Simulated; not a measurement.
# SiB2: from a guess to a relaxed structure, part 2 of 2

The task: take a trial cell of SiB2 to zero force and stress.

DFT PBE, scalar-relativistic, plane waves, PAW. The steps go on from the part before.

### Step 4. Full relaxation

The end of the coarse run is made exact in the group found at a tolerance of 0.06 Å and reduced to its primitive cell.

The input, input.yaml:

```yaml
crystal:
  lattice:
    - [0.0, 2.8009811042, 4.2914750321]
    - [2.2757010812, 0.0, 4.2914750321]
    - [2.2757010812, 2.8009811042, 0.0]
  atoms:
    - { symbol: Si, position: [0.25, 0.25, 0.25] }
    - { symbol: Si, position: [0.0, 0.0, 0.0] }
    - { symbol: B, position: [0.6487784001, 0.6487784001, 0.8512215999] }
    - { symbol: B, position: [0.8512215999, 0.8512215999, 0.6487784001] }
    - { symbol: B, position: [0.6012215999, 0.6012215999, 0.3987784001] }
    - { symbol: B, position: [0.3987784001, 0.3987784001, 0.6012215999] }
basis:
  ecutwfc: 420
kpoints:
  mp_grid: { grid: [12, 12, 12] }
hamiltonian:
  xc: pbe
scf:
  occupations: { method: gaussian, width: 0.1 }
output:
  forces: true
  stress: true
  eigenvalues: true
  write_density: true
  write_potential: true
  elf: true
  volumetric_format: npy
relax:
  adjacent_minimum: "off"
  f_tol: 0.01
  max_steps: 80
  cell: { stress_tol: 0.05 }
```

Command:

```sh
$ dft run input.yaml --threads 1 --pin off --max-ram 2560MiB --backend cpu --events-out ev --progress --plain --runs-dir out
```

Standard output:

```text
Warning: RAYON_NUM_THREADS=1 ignored (pool sized by the plan → 1); use --threads N
Engine: dft, aarch64-unknown-linux-gnu
Pseudopotentials: kind: paw
Pseudopotential: Si, paw, valence charge 4, recommended cutoff 420 eV (normal), Si.paw
Pseudopotential: B, paw, valence charge 3, recommended cutoff 420 eV (normal), B.paw
Functional definition: PBE
  parameter kappa = 0.804
  parameter beta = 0.06672455060314922
  exchange = pbe_x(kappa = kappa, mu = beta*pi^2/3)
  correlation = pbe_c(beta = beta)
Crystal: 6 atoms, lattice volume = 54.709 Å³
Basis set: ecut = 420 eV, 1093 PW (Γ), exchange–correlation on 72×72×50 points (8 copies of the dense FFT grid, shifted against one another)
Bands: 16, of which v1, the nominal top of the filled ones, is band 10 counted from 1 (9 counted from 0)
Symmetry: 8 space group operations
Space group: Fddd (ITA 70), of the structure as read, at distance tolerance 3.8e-5 Å
k-points: 280 of 1728
Non-local potential: Si, projectors of the file, l = 0: 2, l = 1: 2, l = 2: 2
Non-local potential: B, projectors of the file, l = 0: 2, l = 1: 2, l = 2: 1
PAW form: soft (Blöchl's): semilocal exchange-correlation on the pseudo side does not see the compensation charge
PAW one-centre angular grid: Si, 110 points (default); XC on 64 Gauss nodes
PAW one-centre angular grid: B, 110 points (default); XC on 64 Gauss nodes
Initial density: superposition of atomic densities (neutral atoms: chi_scale 0, normalization atom), corrected by the library's trained network
Initial wavefunctions: pseudopotential atomic-orbital guess
Functional: x = pbe(κ = 0.804, μ = 0.2195149727645171), c = pbe(β = 0.06672455060314922)
SCF iter   1: F=—  HF=-1891.161684 eV  |F-HF|=—  |Δ(HF+E_count)|=         —  Δρ=2.83e-3  dr2=3.13e-3  ethr=1.77e-3  ⟨swp⟩=5.5  Hψ=26469  notcnv=0
preconditioner: auto → Kerker (q_TF=auto, 2.307 Å⁻¹)  [metal: Δε(μ)=0.005 eV  Ē_g=9.753 eV  σ=0.100 eV  W_gap=0.03  n_scr=12 (ndim 8)  ℏωp=22.5 eV  f_vac=0.000  D(μ)=1.38/eV (n_scr^D=10)]
SCF iter   2: F=—  HF=-1891.161917 eV  |F-HF|=—  |Δ(HF+E_count)|=   2.33e-4  Δρ=1.61e-3  dr2=9.37e-4  ethr=1.57e-5  ⟨swp⟩=1.9  Hψ=7466  notcnv=0
SCF iter   3: F=—  HF=-1891.161941 eV  |F-HF|=—  |Δ(HF+E_count)|=   2.43e-5  Δρ=1.61e-4  dr2=1.18e-5  ethr=4.69e-6  ⟨swp⟩=2.3  Hψ=6930  notcnv=0
SCF iter   4: F=—  HF=-1891.161940 eV  |F-HF|=—  |Δ(HF+E_count)|=   1.67e-6  Δρ=4.62e-5  dr2=9.33e-7  ethr=5.88e-8  ⟨swp⟩=2.0  Hψ=6635  notcnv=0
iter 5 did not close the SCF: its close was put off for the readings that it lacked (scf_convergence_deferred on its scf_iter line)
SCF iter   5: F=-1891.161940 eV  HF=-1891.161940 eV  |F-HF|=5.08e-10  |Δ(HF+E_count)|=   2.15e-8  Δρ=4.81e-6  dr2=1.02e-8  ethr=4.66e-9  ⟨swp⟩=2.0  Hψ=6905  notcnv=0
SCF iter   6: F=-1891.161940 eV  HF=-1891.161940 eV  |F-HF|=9.78e-12  |Δ(HF+E_count)|=   1.59e-9  Δρ=8.38e-7  dr2=3.06e-10  ethr=5.12e-11  ⟨swp⟩=7.5  Hψ=26753  notcnv=0
SCF 1 converged in 6 iterations: F = -1891.161940 eV  dr2 = 3.06e-10
relax step   1: F+E_penalty+E_count = -1891.16193972 eV  Δ(F+E_penalty+E_count) = +0.000e0 eV  max|allowed force component| = 2.154e-2 eV/Å  Δτ_max = 0.0000 Å  P = -0.050 GPa  Ω = 54.709 Å³  (6 SCF iters, dr2 threshold 1.00e-7 eV, accepted)
Crystal: 6 atoms, lattice volume = 54.711 Å³
Initial density: handed on by an earlier stage of this run
Initial wavefunctions: those handed on with the density
iter 1 solved again at ethr=2.29e-7 eV; its pass at ethr=3.10e-3 eV (dr2=4.57e-5 eV) is discarded
SCF iter   1: F=—  HF=-1891.163195 eV  |F-HF|=—  |Δ(HF+E_count)|=         —  Δρ=3.42e-4  dr2=4.72e-5  ethr=2.29e-7  ⟨swp⟩=2.1  Hψ=27966  notcnv=0
preconditioner: auto → Kerker (q_TF=auto, 2.307 Å⁻¹)  [metal: Δε(μ)=0.010 eV  Ē_g=9.756 eV  σ=0.100 eV  W_gap=0.06  n_scr=12 (ndim 8)  ℏωp=22.5 eV  f_vac=0.000  D(μ)=1.41/eV (n_scr^D=10)]
SCF iter   2: F=—  HF=-1891.163186 eV  |F-HF|=—  |Δ(HF+E_count)|=   8.47e-6  Δρ=2.02e-4  dr2=1.58e-5  ethr=2.29e-7  ⟨swp⟩=1.0  Hψ=4480  notcnv=0
SCF iter   3: F=-1891.163183 eV  HF=-1891.163183 eV  |F-HF|=1.66e-8  |Δ(HF+E_count)|=   2.94e-6  Δρ=1.82e-5  dr2=1.51e-7  ethr=3.00e-9  ⟨swp⟩=7.8  Hψ=32541  notcnv=0
SCF 2 converged in 3 iterations: F = -1891.163183 eV  dr2 = 1.51e-7
relax step   2: F+E_penalty+E_count = -1891.16318316 eV  Δ(F+E_penalty+E_count) = -1.243e-3 eV  max|allowed force component| = 1.984e-2 eV/Å  Δτ_max = 0.0012 Å  P = -0.166 GPa  Ω = 54.711 Å³  energy of the carried Pulay correction = -1.512e-6 eV  (3 SCF iters, dr2 threshold 6.00e-7 eV, accepted)
Crystal: 6 atoms, lattice volume = 54.614 Å³
Basis set: ecut = 420 eV, 1085 PW (Γ), exchange–correlation on 72×72×50 points (8 copies of the dense FFT grid, shifted against one another)
iter 1 solved again at ethr=6.01e-7 eV; its pass at ethr=3.10e-3 eV (dr2=1.20e-4 eV) is discarded
SCF iter   1: F=—  HF=-1891.164012 eV  |F-HF|=—  |Δ(HF+E_count)|=         —  Δρ=4.75e-4  dr2=1.16e-4  ethr=6.01e-7  ⟨swp⟩=2.2  Hψ=27782  notcnv=0
preconditioner: auto → Kerker (q_TF=auto, 2.308 Å⁻¹)  [metal: Δε(μ)=0.005 eV  Ē_g=9.774 eV  σ=0.100 eV  W_gap=0.03  n_scr=12 (ndim 8)  ℏωp=22.5 eV  f_vac=0.000  D(μ)=1.42/eV (n_scr^D=10)]
SCF iter   2: F=—  HF=-1891.163992 eV  |F-HF|=—  |Δ(HF+E_count)|=   2.00e-5  Δρ=2.77e-4  dr2=3.46e-5  ethr=5.80e-7  ⟨swp⟩=1.0  Hψ=4480  notcnv=0
SCF iter   3: F=—  HF=-1891.163986 eV  |F-HF|=—  |Δ(HF+E_count)|=   6.19e-6  Δρ=3.83e-5  dr2=6.01e-7  ethr=1.73e-7  ⟨swp⟩=2.0  Hψ=6663  notcnv=0
SCF iter   4: F=-1891.163986 eV  HF=-1891.163986 eV  |F-HF|=2.60e-10  |Δ(HF+E_count)|=   2.89e-8  Δρ=4.86e-6  dr2=1.04e-8  ethr=3.00e-9  ⟨swp⟩=8.6  Hψ=29248  notcnv=0
SCF 3 converged in 4 iterations: F = -1891.163986 eV  dr2 = 1.04e-8
relax step   3: F+E_penalty+E_count = -1891.16398586 eV  Δ(F+E_penalty+E_count) = -8.027e-4 eV  max|allowed force component| = 1.188e-2 eV/Å  Δτ_max = 0.0006 Å  P = +0.005 GPa  Ω = 54.614 Å³  energy of the carried Pulay correction = +1.119e-4 eV  (4 SCF iters, dr2 threshold 6.00e-7 eV, accepted)
Crystal: 6 atoms, lattice volume = 54.606 Å³
iter 1 solved again at ethr=5.92e-8 eV; its pass at ethr=3.10e-3 eV (dr2=1.18e-5 eV) is discarded
SCF iter   1: F=—  HF=-1891.164073 eV  |F-HF|=—  |Δ(HF+E_count)|=         —  Δρ=1.76e-4  dr2=1.21e-5  ethr=5.92e-8  ⟨swp⟩=2.1  Hψ=27835  notcnv=0
preconditioner: auto → Kerker (q_TF=auto, 2.308 Å⁻¹)  [metal: Δε(μ)=0.004 eV  Ē_g=9.777 eV  σ=0.100 eV  W_gap=0.02  n_scr=12 (ndim 8)  ℏωp=22.5 eV  f_vac=0.000  D(μ)=1.42/eV (n_scr^D=10)]
SCF iter   2: F=—  HF=-1891.164070 eV  |F-HF|=—  |Δ(HF+E_count)|=   3.26e-6  Δρ=1.04e-4  dr2=4.19e-6  ethr=5.92e-8  ⟨swp⟩=1.0  Hψ=4480  notcnv=0
SCF iter   3: F=-1891.164069 eV  HF=-1891.164069 eV  |F-HF|=1.19e-9  |Δ(HF+E_count)|=   7.43e-7  Δρ=7.61e-6  dr2=1.81e-8  ethr=4.63e-10  ⟨swp⟩=6.9  Hψ=30235  notcnv=0
SCF 4 converged in 3 iterations: F = -1891.164069 eV  dr2 = 1.81e-8
relax step   4: F+E_penalty+E_count = -1891.16406910 eV  Δ(F+E_penalty+E_count) = -8.324e-5 eV  max|allowed force component| = 5.868e-3 eV/Å  Δτ_max = 0.0000 Å  P = +0.002 GPa  Ω = 54.606 Å³  energy of the carried Pulay correction = +1.217e-4 eV  (3 SCF iters, dr2 threshold 9.26e-8 eV, accepted)
Crystal: 6 atoms, lattice volume = 54.609 Å³
iter 1 solved again at ethr=8.02e-8 eV; its pass at ethr=3.10e-3 eV (dr2=1.60e-5 eV) is discarded
SCF iter   1: F=—  HF=-1891.164076 eV  |F-HF|=—  |Δ(HF+E_count)|=         —  Δρ=1.79e-4  dr2=1.66e-5  ethr=8.02e-8  ⟨swp⟩=1.1  Hψ=24711  notcnv=0
preconditioner: auto → Kerker (q_TF=auto, 2.308 Å⁻¹)  [metal: Δε(μ)=0.002 eV  Ē_g=9.776 eV  σ=0.100 eV  W_gap=0.01  n_scr=12 (ndim 8)  ℏωp=22.5 eV  f_vac=0.000  D(μ)=1.42/eV (n_scr^D=10)]
SCF iter   2: F=—  HF=-1891.164071 eV  |F-HF|=—  |Δ(HF+E_count)|=   5.19e-6  Δρ=9.40e-5  dr2=4.48e-6  ethr=8.02e-8  ⟨swp⟩=1.0  Hψ=4480  notcnv=0
SCF iter   3: F=—  HF=-1891.164069 eV  |F-HF|=—  |Δ(HF+E_count)|=   2.20e-6  Δρ=5.67e-6  dr2=1.51e-8  ethr=2.24e-8  ⟨swp⟩=2.7  Hψ=7262  notcnv=0
SCF iter   4: F=-1891.164069 eV  HF=-1891.164069 eV  |F-HF|=6.37e-12  |Δ(HF+E_count)|=   1.33e-9  Δρ=1.20e-6  dr2=4.80e-10  ethr=6.70e-11  ⟨swp⟩=7.4  Hψ=23304  notcnv=0
SCF 5 converged in 4 iterations: F = -1891.164069 eV  dr2 = 4.80e-10
relax step   5: F+E_penalty+E_count = -1891.16406886 eV  Δ(F+E_penalty+E_count) = +2.385e-7 eV  max|allowed force component| = 6.374e-3 eV/Å  Δτ_max = 0.0005 Å  P = +0.009 GPa  Ω = 54.609 Å³  energy of the carried Pulay correction = +1.182e-4 eV  (4 SCF iters, dr2 threshold 1.34e-8 eV, accepted)
Initial wavefunctions: pseudopotential atomic-orbital guess (no wavefunctions were taken with the density)
iter 1 solved again at ethr=7.39e-8 eV; its pass at ethr=3.10e-3 eV (dr2=1.48e-5 eV) is discarded
SCF iter   1: F=—  HF=-1891.163950 eV  |F-HF|=—  |Δ(HF+E_count)|=         —  Δρ=2.36e-5  dr2=2.88e-8  ethr=7.39e-8  ⟨swp⟩=3.0  Hψ=38288  notcnv=0
preconditioner: auto → Kerker (q_TF=auto, 2.308 Å⁻¹)  [metal: Δε(μ)=0.004 eV  Ē_g=9.776 eV  σ=0.100 eV  W_gap=0.02  n_scr=12 (ndim 8)  ℏωp=22.5 eV  f_vac=0.000  D(μ)=1.42/eV (n_scr^D=10)]
SCF iter   2: F=—  HF=-1891.163949 eV  |F-HF|=—  |Δ(HF+E_count)|=   1.13e-6  Δρ=1.27e-5  dr2=8.57e-9  ethr=1.44e-10  ⟨swp⟩=2.4  Hψ=7173  notcnv=0
SCF iter   3: F=-1891.163949 eV  HF=-1891.163949 eV  |F-HF|=1.46e-11  |Δ(HF+E_count)|=   6.35e-8  Δρ=3.39e-7  dr2=2.30e-11  ethr=1.00e-12  ⟨swp⟩=5.7  Hψ=26079  notcnv=0
SCF 6 converged in 3 iterations: F = -1891.163949 eV  dr2 = 2.30e-11
relax step   6: F+E_penalty+E_count = -1891.16394898 eV  Δ(F+E_penalty+E_count) = +1.199e-4 eV  max|allowed force component| = 6.315e-3 eV/Å  Δτ_max = 0.0000 Å  P = +0.006 GPa  Ω = 54.609 Å³  stress off target by 4.90e-2 GPa  SCF on the basis re-selected at this cell (its energy is not comparable with the rows above)  (3 SCF iters)
basis re-selected at this cell: Δ(F+E_penalty+E_count) = +1.199e-4 eV, ΔP = -0.003 GPa vs the last step (what re-selecting the basis moved, of the pressure what is left beyond the Pulay correction that the steps carried, after the strain that the cell walked since its last selection, with what the two solves' SCF thresholds leave and, on support functions, any second-order correction that the steps lacked; it is no measure of the basis error at this ecutwfc). This SCF's stress stands 4.90e-2 GPa from its target on what of the cell is left free (relax.cell.stress_tol is 5.00e-2 GPa) and its largest allowed force component is 6.31e-3 eV/Å (relax.f_tol is 1.00e-2 eV/Å): within both
SCF converged after 3 iterations
Free energy (F): -1891.163949 eV
Harris-Foulkes:  -1891.163949 eV  (|F-HF|=1.46e-11)
Internal energy: -1891.156854 eV  (E = F + TS)
E sigma→0 (E₀):  -1891.160401 eV
Entropy (-TS):   -0.007095 eV (-1.183 meV/atom)
Fermi energy:    11.187588 eV
--- Per-component energies (eV) ---
  E_band       = 96.423517
  E_kinetic    = 275.989157
  E_local      = -51.263549  (includes V_loc(G=0)·N_el)
  E_nonlocal   = 97.569174
  E_hartree    = 18.677834
  E_xc         = -240.734924
  E_vxc        = -248.680105  (∫ρ·V_xc dr)
  E_paw        = -1338.717838  (= ΣΔE_a)
  E_vpaw       = -14.546845  (= ΣTr[D̂ρ^β])
  E_aug_tail   = 0.000002  (compensation charges beyond the density's cutoff)
  E_ewald      = -652.676711
  E_smearing   = -0.007095  (= −TS)
  E_closure    = 0.000000  (closes the sum)
  Σ components = -1891.163949   (vs F -1891.163949, Δ=0.00e0)
--- Forces (eV/Å), atoms counted from 1 ---
  atom   1  Si    -0.00000000    -0.00000000     0.00000000
  atom   2  Si     0.00000000     0.00000000    -0.00000000
  atom   3  B     -0.00000000    -0.00000000    -0.00631482
  atom   4  B      0.00000000    -0.00000000     0.00631482
  atom   5  B      0.00000000     0.00000000     0.00631482
  atom   6  B     -0.00000000     0.00000000    -0.00631482
  max |Σ_I F_I| component: 0.00e0 eV/Å
--- Stress (GPa, compression-positive) ---
       -0.028418       0.000000       0.000000
        0.000000      -0.001101       0.000000
        0.000000       0.000000       0.048956
  P = ⅓ Tr σ = 0.0065 GPa (0.065 kbar)
--- Band table (eV; the first three rows and the last of 280) ---
  k-point 0: bands = ["-4.5201", "2.2407", "2.3163", "5.4878", "6.0213", "6.3056", "7.2355", "8.1207", "8.2808", "9.2252", "9.9645", "10.3520", "14.6865", "14.8827", "15.2206", "17.6127"]
  k-point 1: bands = ["-4.4344", "1.8136", "2.8814", "5.0017", "5.5032", "6.1496", "7.0068", "8.4739", "8.6810", "9.4350", "10.4038", "10.5970", "14.4944", "14.7231", "15.6061", "17.2496"]
  k-point 2: bands = ["-4.1779", "1.4974", "3.5511", "3.7128", "4.7646", "5.8806", "7.1129", "8.6861", "9.2257", "9.4827", "11.2672", "11.9142", "14.0101", "14.4850", "16.1157", "16.8316"]
  k-point 279: bands = ["-2.7673", "-2.7673", "4.5070", "4.5070", "7.3190", "7.3190", "8.8522", "8.8522", "9.3059", "9.3059", "12.5366", "12.5366", "13.6710", "13.6710", "14.7028", "14.7028"]
--- Relaxed structure (5 steps of the walk, 5 accepted, 1 SCFs on fresh bases) ---
  F+E_penalty+E_count = -1891.16394898 eV   max|allowed force component| = 6.315e-3 eV/Å   (the final SCF, on the basis selected at the relaxed cell)
  cell:  # Å, volume = 54.6089 Å³
    - [1.5464313206760904e-18, 2.8141490861095044, 4.299609086757512]
    - [2.256615050048696, -1.0698804931892512e-32, 4.299609086757512]
    - [2.256615050048696, 2.8141490861095044, 8.200479793405678e-19]
  atoms:
    - { symbol: Si, position: [0.25, 0.25, 0.25] }
    - { symbol: Si, position: [7.89502854769984e-21, 7.895028547700162e-21, -7.895028547699607e-21] }
    - { symbol: B, position: [0.6490581030439967, 0.6490581030439965, 0.8509418969560034] }
    - { symbol: B, position: [0.8509418969560036, 0.8509418969560034, 0.6490581030439965] }
    - { symbol: B, position: [0.6009418969560035, 0.6009418969560035, 0.39905810304399647] }
    - { symbol: B, position: [0.3990581030439966, 0.3990581030439966, 0.6009418969560034] }
```

Run time: 70 s. Hardware: 1 thread of Arm Neoverse V2, shared host; peak memory 0.51 GiB.

Step by step:

| step | E - E(step 1) (eV/cell) | largest force component (eV/Å) | pressure (GPa) | volume (Å³) |
| --- | --- | --- | --- | --- |
| 1 | 0.0000 | 0.0215 | -0.05 | 54.71 |
| 2 | -0.0012 | 0.0198 | -0.17 | 54.71 |
| 3 | -0.0020 | 0.0119 | 0.00 | 54.61 |
| 4 | -0.0021 | 0.0059 | 0.00 | 54.61 |
| 5 | -0.0021 | 0.0064 | 0.01 | 54.61 |
| 6 | -0.0020 | 0.0063 | 0.01 | 54.61 |

Step 1 is the start. Step 6 repeats the geometry before it on a plane-wave basis chosen anew for that cell, so its energy need not be comparable with the rows above.

Lengths and angles in the start's conventional setting:

|  | before | after | change |
| --- | --- | --- | --- |
| a (Å) | 4.551 | 4.513 | -0.8 % |
| b (Å) | 5.602 | 5.628 | +0.5 % |
| c (Å) | 8.583 | 8.599 | +0.2 % |
| volume (Å³/atom) | 9.12 | 9.10 | -0.2 % |
| shortest distance (Å) | 1.738 | 1.736 | -0.1 % |
| space group (0.01 Å) | Fddd | Fddd | same |

The run keeps the 8 symmetry operations of the start, so it could not have lowered the symmetry.

The maps below are laid out on this run's own conventional cell (a, b, c = 4.513, 5.628, 8.599 Å).

Density in a lattice plane of the grid's cell (edges 4.51 and 8.60 Å, at 0.000 of the third edge), which holds Si and B.

Ten even steps from ' ' (0.05 e/Å³) to '@' (0.91 e/Å³):
```
::------==%%@@%%==------
--------++**::**++------
....::::==******==::::..
    ....::------::....  
........................
----::....      ....::--
****==::::......::::==**
::**++--------------++**
@@%%==------::------==%%
@@##==----..  ..----==##
@@%%==------::------==%%
::**++--------------++**
****==::::......::::==**
----::....      ....::--
........................
    ....::------::....  
....::::==******==::::..
--------++**::**++------
::------==%%@@%%==------
  ..----==##@@##==----..
```
Columns run along the first of these edges and rows up along the second, over one cell in 12 and 20 even steps from the bottom left corner. Atoms in the plane (fractional): Si at (0.00, 0.00), Si at (0.50, 0.50), B at (0.00, 0.60), B at (0.50, 0.10), B at (0.00, 0.40), B at (0.50, 0.90).

ELF in the same plane.

Values, 12 rows by 6 columns:
```
0.54 0.57 0.56 0.05 0.56 0.57
0.22 0.25 0.59 0.43 0.59 0.24
0.20 0.18 0.18 0.20 0.18 0.18
0.43 0.59 0.24 0.22 0.24 0.59
0.05 0.56 0.57 0.54 0.57 0.56
0.94 0.55 0.39 0.69 0.39 0.55
0.05 0.56 0.57 0.54 0.57 0.56
0.43 0.59 0.24 0.22 0.25 0.59
0.20 0.18 0.18 0.20 0.18 0.18
0.22 0.24 0.59 0.43 0.59 0.24
0.54 0.57 0.56 0.05 0.56 0.57
0.69 0.39 0.55 0.94 0.55 0.39
```
Columns run along the first of these edges and rows up along the second, over one cell in 6 and 12 even steps from the bottom left corner. Atoms in the plane (fractional): Si at (0.00, 0.00), Si at (0.50, 0.50), B at (0.00, 0.60), B at (0.50, 0.10), B at (0.00, 0.40), B at (0.50, 0.90).

Both are smooth fields of the valence electrons: close to the nuclei they are not physical.

The highest ELF values outside the cores: 0.94 on the B–B line, 0.9 Å from B; 0.86 on the Si–B line, 1.0 Å from Si.

### Step 5. Changed: dispersion d3bj

The input, input.yaml:

```yaml
crystal:
  lattice:
    - [0.0, 2.8141490861, 4.2996090868]
    - [2.25661505, 0.0, 4.2996090868]
    - [2.25661505, 2.8141490861, 0.0]
  atoms:
    - { symbol: Si, position: [0.25, 0.25, 0.25] }
    - { symbol: Si, position: [0.0, 0.0, 0.0] }
    - { symbol: B, position: [0.649058103, 0.649058103, 0.850941897] }
    - { symbol: B, position: [0.850941897, 0.850941897, 0.649058103] }
    - { symbol: B, position: [0.600941897, 0.600941897, 0.399058103] }
    - { symbol: B, position: [0.399058103, 0.399058103, 0.600941897] }
basis:
  ecutwfc: 420
kpoints:
  mp_grid: { grid: [12, 12, 12] }
hamiltonian:
  xc: pbe
  dispersion: d3bj
scf:
  occupations: { method: gaussian, width: 0.1 }
output:
  forces: true
  eigenvalues: true
  stress: true
```

Command:

```sh
$ dft run input.yaml --threads 1 --pin off --max-ram 2560MiB --backend cpu --events-out ev --progress --plain --runs-dir out
```

Standard output, cut to the lines that bear on the results:

```text
Warning: RAYON_NUM_THREADS=1 ignored (pool sized by the plan → 1); use --threads N
[...]
Pseudopotentials: kind: paw
Pseudopotential: Si, paw, valence charge 4, recommended cutoff 420 eV (normal), Si.paw
Pseudopotential: B, paw, valence charge 3, recommended cutoff 420 eV (normal), B.paw
Functional definition: PBE
[...]
Crystal: 6 atoms, lattice volume = 54.609 Å³
Basis set: ecut = 420 eV, 1085 PW (Γ), exchange–correlation on 72×72×50 points (8 copies of the dense FFT grid, shifted against one another)
Bands: 16, of which v1, the nominal top of the filled ones, is band 10 counted from 1 (9 counted from 0)
Symmetry: 8 space group operations
Space group: Fddd (ITA 70), of the structure as read, at distance tolerance 3.8e-5 Å
k-points: 280 of 1728
[...]
SCF iter   1: F=—  HF=-1892.949922 eV  |F-HF|=—  |Δ(HF+E_count)|=         —  Δρ=2.87e-3  dr2=3.08e-3  ethr=1.77e-3  ⟨swp⟩=5.5  Hψ=26469  notcnv=0
[...]
SCF converged after 6 iterations
Free energy (F): -1892.950210 eV
[...]
E sigma→0 (E₀):  -1892.946662 eV
Entropy (-TS):   -0.007095 eV (-1.183 meV/atom)
Fermi energy:    11.187590 eV
[...]
--- Forces (eV/Å), atoms counted from 1 ---
  atom   1  Si     0.00000000     0.00000000     0.00000000
  atom   2  Si    -0.00000000     0.00000000     0.00000000
  atom   3  B      0.00000000     0.00000000    -0.00774741
  atom   4  B      0.00000000     0.00000000     0.00774741
  atom   5  B      0.00000000     0.00000000     0.00774741
  atom   6  B      0.00000000     0.00000000    -0.00774741
[...]
--- Stress (GPa, compression-positive) ---
       -5.427589       0.000000       0.000000
        0.000000      -5.268642       0.000000
        0.000000       0.000000      -5.246700
  P = ⅓ Tr σ = -5.3143 GPa (-53.143 kbar)
--- Band table (eV; the first three rows and the last of 280) ---
  k-point 0: bands = ["-4.5201", "2.2407", "2.3163", "5.4878", "6.0213", "6.3056", "7.2355", "8.1207", "8.2808", "9.2252", "9.9645", "10.3520", "14.6865", "14.8827", "15.2206", "17.6127"]
[...]
```

Run time: 11 s. Hardware: 1 thread of Arm Neoverse V2, shared host; peak memory 0.47 GiB.

| run | ending | energy change | pressure (GPa) | gap (eV) | force (eV/Å) | cycles | time |
| --- | --- | --- | --- | --- | --- | --- | --- |
| step 4 | converged | 0 | 0.0 | 0.00 | 0.01 | - | 70 s |
| variant | converged | -297.7 meV/atom (offset of the dispersion model) | -5.3 | 0.00 | 0.01 | 6 | 11 s |

Changing the dispersion term moves the energy by -297.7 meV/atom, and the pressure goes from 0.0 to -5.3 GPa. The dispersion term adds attraction between atoms and pulls the pressure down.

### Step 6. Results

The summary covers parts 1 to 2. Changes of volume or cell count from the first structure of part 1.

```
                              quantity                                                                      value
symmetry at the end (tolerance 0.05 Å)                                                  space group Fddd (No. 70)
                     conventional cell  a = 4.513 Å, b = 5.628 Å, c = 8.599 Å, α = 90.00°, β = 90.00°, γ = 90.00°
                                volume                                                               9.10 Å³/atom
              energy over the elements                                                              +0.69 eV/atom
                       gap on the mesh                                                               none (metal)
```

The space group Fddd (No. 70) is kept, and the volume per atom grows by 7.0 % from the first guess. The formation energy is positive, so the separate elements lie lower. No finished test with a distortion of lower symmetry is shown, so the end may be a saddle point.
